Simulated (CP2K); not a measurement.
**SiNH4O2 (SMILES N[Si](O)O): AM1**

Aim: the vertical ionisation energy of SiNH4O2 at AM1, from 2 runs. 

Program for the calculation: CP2K 2026.2.

## 1. The system as given

The species is SiNH4O2 (8 atoms), meant as a doublet with charge 0. SMILES: `N[Si](O)O`. The coordinates come from a PBE0-D4/def2-TZVP relaxation. This is one conformer, not always the lowest.

Bond lengths: N1–Si2 1.700 Å, Si2–O3 1.651 Å, Si2–O4 1.651 Å, N1–H5 1.006 Å, N1–H6 1.006 Å, O3–H7 0.958 Å, O4–H8 0.958 Å. Angles: N1–Si2–O3 104.3°, N1–Si2–O4 104.3°, O3–Si2–O4 116.1°, Si2–N1–H5 120.9°, Si2–N1–H6 120.9°, Si2–O3–H7 115.7°, Si2–O4–H8 115.7°, H5–N1–H6 112.9°.

## 2. A single-point energy at AM1

The input, gas.inp:

```
&GLOBAL
    PROJECT_NAME gas
    RUN_TYPE ENERGY
    PRINT_LEVEL MEDIUM
&END GLOBAL

&FORCE_EVAL
    METHOD Quickstep
    &DFT
        MULTIPLICITY 2
        UKS T
        # Quickstep
        &QS
            METHOD AM1
            EPS_DEFAULT 1.0E-10
            &SE
                &COULOMB
                    CUTOFF [angstrom] 50
                    RC_RANGE [angstrom] 0
                &END COULOMB
                &EXCHANGE
                    CUTOFF [angstrom] 50
                    RC_RANGE [angstrom] 0
                &END EXCHANGE
            &END SE
        &END QS
        # no periodic images
        &POISSON
            PERIODIC NONE
            POISSON_SOLVER ANALYTIC
        &END POISSON
        # SCF settings
        &SCF
            SCF_GUESS ATOMIC
            EPS_SCF 1.0E-07
            MAX_SCF 150
            &DIAGONALIZATION
                ALGORITHM STANDARD
            &END DIAGONALIZATION
            &MIXING
                METHOD DIRECT_P_MIXING
                ALPHA 0.4
            &END MIXING
        &END SCF
        &PRINT
            &MOMENTS
                PERIODIC F
                REFERENCE COM
                MAX_MOMENT 1
            &END MOMENTS
            &MO ON
                ENERGIES T
                OCCUPATION_NUMBERS T
                NDIGITS 6
                &EACH
                    QS_SCF 0
                &END EACH
                ADD_LAST NUMERIC
            &END MO
            &HIRSHFELD OFF
            &END HIRSHFELD
        &END PRINT
    &END DFT
    &SUBSYS
        &CELL
            ABC 19.7 20.3 16.7
            PERIODIC NONE
        &END CELL
        &COORD
            N      8.968350    11.455500     8.528350
            Si     9.562350     9.944900     8.023050
            O     11.107950     9.900200     8.601650
            O      8.509850     8.853800     8.676950
            H      9.537550    12.282500     8.464150
            H      7.982750    11.655900     8.509550
            H     11.717250     9.340500     8.118150
            H      8.436950     8.017500     8.214850
        &END COORD
    &END SUBSYS
&END FORCE_EVAL
```

The run is started by

```
$ OMP_NUM_THREADS=1 cp2k.psmp -i gas.inp > gas.out 2>&1
```

Log:

```text
CP2K| version string:                                       CP2K version 2026.2
[...]
 GLOBAL| Method name                                                        CP2K
[...]
 GLOBAL| Run type                                                         ENERGY
[...]
                             - Atoms:                                          8
[...]
                             - Spherical basis functions:                     20
[...]
 Number of electrons:                                                         13
[...]
     1 P_Mix/Diag. 0.40E+00    0.0     0.39895276       -30.6513873433 -3.07E+01
[...]
    23 DIIS/Diag.  0.98E-07    0.0     0.00000007       -36.3469614960 -3.48E-13
  *** SCF run converged in    23 steps ***
  Core-core repulsion energy [eV]:                           1523.14116100264459
  Core Hamiltonian energy [eV]:                             -1671.35606732655947
  Two-electron integral energy [eV]:                        -1681.67242992825209
  Electronic energy [eV]:                                   -2512.19228229068540
  Total energy [eV]:                                         -989.05112128804080
  Atomic reference energy [eV]:                               982.99748175674404
  Heat of formation [kcal/mol]:                              -139.60025502904543
[...]
 SE_DIPOLE| Moment [Debye]         -0.13151816       0.57371842       3.51344582
 SE_DIPOLE| Derivative [a.u.]       0.00000000       0.00000000       0.00000000
 ENERGY| Total FORCE_EVAL ( QS ) energy [hartree]            -36.346961496033558
[...]
```

Run time: 1.8 s. Hardware: 1 thread of AMD EPYC, shared host; peak memory 0.2 GiB.

## 3. The singlet cation at the same level

The input, calc.inp:

```
&GLOBAL
  PROJECT_NAME calc
  RUN_TYPE ENERGY
  PRINT_LEVEL MEDIUM
&END GLOBAL
&FORCE_EVAL
  METHOD QUICKSTEP
  &DFT
    CHARGE 1
    # Quickstep
    &QS
      METHOD AM1
      EPS_DEFAULT 1.0E-10
      &SE
        &COULOMB
          CUTOFF [angstrom] 50
          RC_RANGE [angstrom] 0
        &END COULOMB
        &EXCHANGE
          CUTOFF [angstrom] 50
          RC_RANGE [angstrom] 0
        &END EXCHANGE
      &END SE
    &END QS
    &POISSON
      PERIODIC NONE
      POISSON_SOLVER ANALYTIC
    &END POISSON
    # self-consistent field
    &SCF
      SCF_GUESS ATOMIC
      EPS_SCF 1.0E-07
      MAX_SCF 150
      &DIAGONALIZATION
        ALGORITHM STANDARD
      &END DIAGONALIZATION
      &MIXING
        METHOD DIRECT_P_MIXING
        ALPHA 0.4
      &END MIXING
    &END SCF
    &PRINT
      &MOMENTS
        PERIODIC F
        REFERENCE COM
        MAX_MOMENT 1
      &END MOMENTS
      &MO ON
        ENERGIES T
        OCCUPATION_NUMBERS T
        NDIGITS 6
        &EACH
          QS_SCF 0
        &END EACH
        ADD_LAST NUMERIC
      &END MO
      &HIRSHFELD OFF
      &END HIRSHFELD
    &END PRINT
  &END DFT
  # structure
  &SUBSYS
    &CELL
      ABC 19.7 20.3 16.7
      PERIODIC NONE
    &END CELL
    &COORD
      N      8.968350    11.455500     8.528350
      Si     9.562350     9.944900     8.023050
      O     11.107950     9.900200     8.601650
      O      8.509850     8.853800     8.676950
      H      9.537550    12.282500     8.464150
      H      7.982750    11.655900     8.509550
      H     11.717250     9.340500     8.118150
      H      8.436950     8.017500     8.214850
    &END COORD
  &END SUBSYS
&END FORCE_EVAL
```

The run is started by

```
$ OMP_NUM_THREADS=1 cp2k.psmp calc.inp > calc.out
```

Log:

```text
CP2K| version string:                                       CP2K version 2026.2
[...]
 GLOBAL| Method name                                                        CP2K
[...]
 GLOBAL| Run type                                                         ENERGY
[...]
                             - Atoms:                                          8
[...]
                             - Spherical basis functions:                     20
[...]
 Number of electrons:                                                         24
[...]
     1 P_Mix/Diag. 0.40E+00    0.0     0.77402181       -30.1184325758 -3.01E+01
[...]
    18 DIIS/Diag.  0.77E-07    0.0     0.00000009       -36.0824042878 -1.78E-13
  *** SCF run converged in    18 steps ***
  Core-core repulsion energy [eV]:                           1523.14116100264459
  Core Hamiltonian energy [eV]:                             -1637.52362388473693
  Two-electron integral energy [eV]:                        -1734.93938132294943
  Electronic energy [eV]:                                   -2504.99331454621142
  Total energy [eV]:                                         -981.85215354356694
  Atomic reference energy [eV]:                               982.99748175674404
  Heat of formation [kcal/mol]:                                26.41189813580434
[...]
 SE_DIPOLE| Moment [Debye]         -0.01483411       0.43853166       5.68080962
 SE_DIPOLE| Derivative [a.u.]       0.00000000       0.00000000       0.00000000
 ENERGY| Total FORCE_EVAL ( QS ) energy [hartree]            -36.082404287828972
[...]
```

Run time: 2.2 s. Hardware: 1 thread of AMD EPYC, shared host; peak memory 0.2 GiB.

## 4. Summary of results

At AM1:

```
                                           quantity            value
                      doublet SiNH4O2: total energy     -36.34696 Eh
                     doublet SiNH4O2: dipole moment           3.56 D
doublet SiNH4O2: HOMO energy (highest over α and β)         -7.42 eV
                 doublet SiNH4O2: heat of formation  -139.6 kcal/mol
                       singlet cation: total energy     -36.08240 Eh
                        singlet cation: HOMO energy        -16.35 eV
                  singlet cation: heat of formation    26.4 kcal/mol
 vertical ionisation energy (to the singlet cation)         7.199 eV
```

In words: Removing an electron at fixed nuclei costs 7.20 eV (695 kJ/mol). Only the singlet of the ionised species was computed; a triplet could lie lower.
